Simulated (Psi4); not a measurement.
# GeNH4Cl (SMILES [NH2][GeH2][Cl]): TPSSh/cc-pVDZ

What is the energy change on altering one bond length of GeNH4Cl at TPSSh/cc-pVDZ? 

The calculation is run with Psi4 1.11.

4 further runs of the same task are left out: 3 that didn't finish, 1 set aside as unsound or not needed.

## (1) The structure to begin with

The species is GeNH4Cl (7 atoms), meant as a singlet with charge 0. SMILES: `[NH2][GeH2][Cl]`. The coordinates come from a PBE0-D4/def2-TZVP relaxation. This is one conformer, not always the lowest.

Bond lengths: N1–Ge2 1.818 Å, Ge2–Cl3 2.176 Å, N1–H4 1.010 Å, N1–H5 1.010 Å, Ge2–H6 1.530 Å, Ge2–H7 1.530 Å. Angles: N1–Ge2–Cl3 112.8°, N1–Ge2–H6 108.7°, N1–Ge2–H7 108.7°, Cl3–Ge2–H6 105.8°, Cl3–Ge2–H7 105.8°, Ge2–N1–H4 115.0°, Ge2–N1–H5 115.0°, H6–Ge2–H7 115.1°, H4–N1–H5 109.1°.

## (2) A single-point energy at TPSSh/cc-pVDZ

input.in

```
memory 1.6 GB

molecule {
  N     -0.792900     0.515500    -0.722700
  Ge     0.579900     0.003300     0.353200
  Cl     0.394500    -2.054600     1.034500
  H     -1.700900     0.526800    -0.279600
  H     -0.858900     0.014700    -1.597700
  H      0.559300     0.864900     1.617200
  H      1.880200     0.061300    -0.450600
  symmetry c1
  no_reorient
  no_com
}

set {
  basis cc-pVDZ
  reference rks
  puream true
  e_convergence 1e-09
  d_convergence 1e-08
  scf_type pk
  dft_radial_points 99
  dft_spherical_points 590
}

energy_value, wavefunction = energy("tpssh", return_wfn=True)
oeprop(wavefunction, "DIPOLE", "WIBERG_LOWDIN_INDICES", "QUADRUPOLE", title="TPSSH")
```

The run is started by

```console
$ psi4 input.in input.out -n 1
```

input.out:

```text
[...]
  Running in c1 symmetry.
[...]
  Nuclear repulsion =  274.823479780225682
[...]
  Multiplicity = 1
[...]
  Nalpha       = 30
  Nbeta        = 30
[...]
    Number of basis functions: 79
[...]
   @RKS iter   1: -2593.59492551678295   -2.72080e+00   1.59123e-02 ADIIS/DIIS
[...]
   @RKS iter  11: -2594.37127281659468   -2.72848e-12   6.43004e-09 DIIS
[...]
    Orbital Energies [Eh]
    ---------------------
    Doubly Occupied:
       1A   -398.537293     2A   -101.359633     3A    -49.650694
       4A    -44.144489     5A    -44.143280     6A    -44.143128
       7A    -14.262422     8A     -9.351708     9A     -7.097941
      10A     -7.091302    11A     -7.091079    12A     -6.203369
      13A     -4.371218    14A     -4.367544    15A     -4.366397
      16A     -1.201833    17A     -1.200575    18A     -1.197862
      19A     -1.195817    20A     -1.195539    21A     -0.838091
      22A     -0.775406    23A     -0.540008    24A     -0.477482
      25A     -0.387395    26A     -0.358505    27A     -0.356703
      28A     -0.294818    29A     -0.284641    30A     -0.255008
[...]
  @RKS Final Energy: -2594.37127281659468
   => Energetics <=
    Nuclear Repulsion Energy =            274.8234797802256821
    One-Electron Energy =               -4154.0374082204652950
    Two-Electron Energy =                1389.2625668857974688
    DFT Exchange-Correlation Energy =    -104.4199112621528940
    Empirical Dispersion Energy =           0.0000000000000000
    VV10 Nonlocal Energy =                  0.0000000000000000
    Total Energy =                      -2594.3712728165946828
[...]
 Multipole Moments:
 ------------------------------------------------------------------------------------
     Multipole            Electronic (a.u.)      Nuclear  (a.u.)        Total (a.u.)
 ------------------------------------------------------------------------------------
 L = 1.  Multiply by 2.5417464519 to convert [e a0] to [Debye]
 Dipole X            :        -37.3424587           37.0248371           -0.3176216
 Dipole Y            :         56.7798968          -56.2125492            0.5673476
 Dipole Z            :        -44.1126115           43.6891452           -0.4234663
 Magnitude           :                                                    0.7759449
 L = 2.  Multiply by 1.3450342976 to convert [e a0^2] to [Debye ang]
 Quadrupole XX       :       -116.0472695           90.2992808          -25.7479887
 Quadrupole XY       :         61.1403156          -60.3109362            0.8293794
[...]
```

Run time: 54 s. Hardware: 1 thread of Intel Xeon Platinum 8488C (Sapphire Rapids), shared host; peak memory 1.2 GiB.

## (3) The distorted shape: energy and gradient at TPSSh/cc-pVDZ

clgeh4n.json

```json
{
 "schema_name": "qcschema_input",
 "schema_version": 1,
 "molecule": {
  "schema_name": "qcschema_molecule",
  "schema_version": 2,
  "symbols": ["N", "Ge", "Cl", "H", "H", "H", "H"],
  "geometry": [-2.72700897, 0.91934987, -0.60619957, -0.13279294, -0.04856785, 1.42695676, -0.48314817, -3.93743524, 2.71442717, -4.44288029, 0.94070378, 0.23113807, -2.85173089, -0.02702497, -2.25970993, -0.1717213, 1.57962018, 3.81557058, 3.55306306, 0.11584021, -0.85151059],
  "molecular_charge": 0,
  "molecular_multiplicity": 1,
  "fix_symmetry": "c1",
  "fix_com": true,
  "fix_orientation": true
 },
 "driver": "gradient",
 "model": {
  "method": "tpssh",
  "basis": "cc-pVDZ"
 },
 "keywords": {
  "reference": "rks",
  "puream": true,
  "e_convergence": 1e-09,
  "d_convergence": 1e-08,
  "scf_type": "pk",
  "dft_radial_points": 99,
  "dft_spherical_points": 590,
  "scf_properties": ["MULLIKEN_CHARGES", "WIBERG_LOWDIN_INDICES", "DIPOLE"]
 }
}
```

The run is started by

```console
$ psi4 --qcschema clgeh4n.json -n 1 --memory 1600MB
```

stdout, cut to the lines that bear on the results:

```text
[...]
  Running in c1 symmetry.
[...]
  Nuclear repulsion =  270.292811409653211
[...]
  Multiplicity = 1
[...]
  Nalpha       = 30
  Nbeta        = 30
[...]
    Number of basis functions: 79
[...]
   @RKS iter   1: -2593.34639503757990   -2.68650e+00   1.62623e-02 ADIIS/DIIS
[...]
   @RKS iter  12: -2594.29861666378611   -4.54747e-12   5.06809e-09 DIIS
[...]
  @RKS Final Energy: -2594.29861666378611
   => Energetics <=
    Nuclear Repulsion Energy =            270.2928114096532113
    One-Electron Energy =               -4144.1237690128155009
    Two-Electron Energy =                1383.8382627375501670
    DFT Exchange-Correlation Energy =    -104.3059217981737561
    Empirical Dispersion Energy =           0.0000000000000000
    VV10 Nonlocal Energy =                  0.0000000000000000
    Total Energy =                      -2594.2986166637856513
[...]
 Multipole Moments:
 ------------------------------------------------------------------------------------
     Multipole            Electronic (a.u.)      Nuclear  (a.u.)        Total (a.u.)
 ------------------------------------------------------------------------------------
 L = 1.  Multiply by 2.5417464519 to convert [e a0] to [Debye]
 Dipole X            :         34.7086996          -35.4652252           -0.7565256
 Dipole Y            :         59.9182155          -59.4459820            0.4722335
 Dipole Z            :        -88.6601681           88.4999694           -0.1601988
 Magnitude           :                                                    0.9060900
[...]
  Mulliken Charges: (a.u.)
   Center  Symbol    Alpha    Beta     Spin     Total
       1     N     3.65566  3.65566  0.00000 -0.31132
       2    GE    15.77140 15.77140  0.00000  0.45720
       3    CL     8.63677  8.63677  0.00000 -0.27354
[...]
  -Total Gradient:
     Atom            X                  Y                   Z
    ------   -----------------  -----------------  -----------------
       1       -0.009274123326    -0.009326261336     0.004004119358
       2       -0.047132551551    -0.001084148060     0.028276211400
       3       -0.001202262496     0.005545252530    -0.001546958151
       4        0.009081640049     0.000875529560    -0.006380155623
       5        0.000584249988     0.005371339362     0.008075047173
       6       -0.003195524665    -0.002478551768    -0.001061632149
       7        0.051134216413     0.001081635154    -0.031369180162
[...]
```

The result, in JSON:

```text
{
 "driver": "gradient",
 "model": {
  "method": "tpssh",
  "basis": "cc-pVDZ"
 },
 "success": true,
 "return_result": [-0.00927412332631572, -0.009326261335810215, 0.0040041193575921594, -0.04713255155110495, -0.001084148059564966, 0.02827621139976155, -0.0012022624958955355, 0.0055452525298898825, -0.0015469581506649607, 0.00908164004861095, 0.0008755295595747024, -0.006380155623307265, 0.0005842499879526175, 0.005371339361631172, 0.008075047172512118, -0.003195524664815793, -0.0024785517679935393, -0.0010616321490233838, 0.05113421641281787, 0.001081635153703409, -0.03136918016231599],
 "properties": {
  "calcinfo_nbasis": 79,
  "calcinfo_nmo": 79,
  "calcinfo_nalpha": 30,
  "calcinfo_nbeta": 30,
  "calcinfo_natom": 7,
  "nuclear_repulsion_energy": 270.2928114096532,
  "return_energy": -2594.298616663786,
  "return_gradient": [-0.00927412332631572, -0.009326261335810215, 0.0040041193575921594, -0.04713255155110495, -0.001084148059564966, 0.02827621139976155, -0.0012022624958955355, 0.0055452525298898825, -0.0015469581506649607, 0.00908164004861095, 0.0008755295595747024, -0.006380155623307265, 0.0005842499879526175, 0.005371339361631172, 0.008075047172512118, -0.003195524664815793, -0.0024785517679935393, -0.0010616321490233838, 0.05113421641281787, 0.001081635153703409, -0.03136918016231599],
  "scf_one_electron_energy": -4144.1237690128155,
  "scf_two_electron_energy": 1383.8382627375502,
  "scf_xc_energy": -104.30592179817376,
  "scf_dipole_moment": [-0.7565255915838023, 0.4722334793243377, -0.16019878099314155],
  "scf_total_energy": -2594.298616663786,
  "scf_total_gradient": [-0.00927412332631572, -0.009326261335810215, 0.0040041193575921594, -0.04713255155110495, -0.001084148059564966, 0.02827621139976155, -0.0012022624958955355, 0.0055452525298898825, -0.0015469581506649607, 0.00908164004861095, 0.0008755295595747024, -0.006380155623307265, 0.0005842499879526175, 0.005371339361631172, 0.008075047172512118, -0.003195524664815793, -0.0024785517679935393, -0.0010616321490233838, 0.05113421641281787, 0.001081635153703409, -0.03136918016231599],
  "scf_iterations": 12
 }
}
```

It took 1.9 min on 1 thread of Intel Xeon Platinum 8488C (Sapphire Rapids), shared host; peak memory 1.2 GiB.

## (4) What came out

At TPSSh/cc-pVDZ:

| quantity | value |
| --- | --- |
| first shape: total energy | -2594.37127 Eh |
| first shape: dipole moment | 1.97 D |
| first shape: HOMO energy | -6.94 eV |
| first shape: LUMO energy | 0.11 eV |
| first shape: HOMO–LUMO gap | 7.04 eV |
| distorted shape: total energy | -2594.29862 Eh |
| distorted shape: dipole moment | 2.30 D |
| distorted shape: HOMO energy | -7.19 eV |
| distorted shape: LUMO energy | -2.41 eV |
| distorted shape: HOMO–LUMO gap | 4.78 eV |
| distorted shape: largest force on an atom | 3.085 eV/Å |
| energy change with the Ge2–H7 bond stretched from 1.530 to 2.295 Å | 1.977 eV |

What this shows: With the Ge2–H7 bond stretched from 1.530 to 2.295 Å the energy rises by 1.98 eV (191 kJ/mol). The first shape isn't relaxed at this level, so the change isn't measured from a minimum.
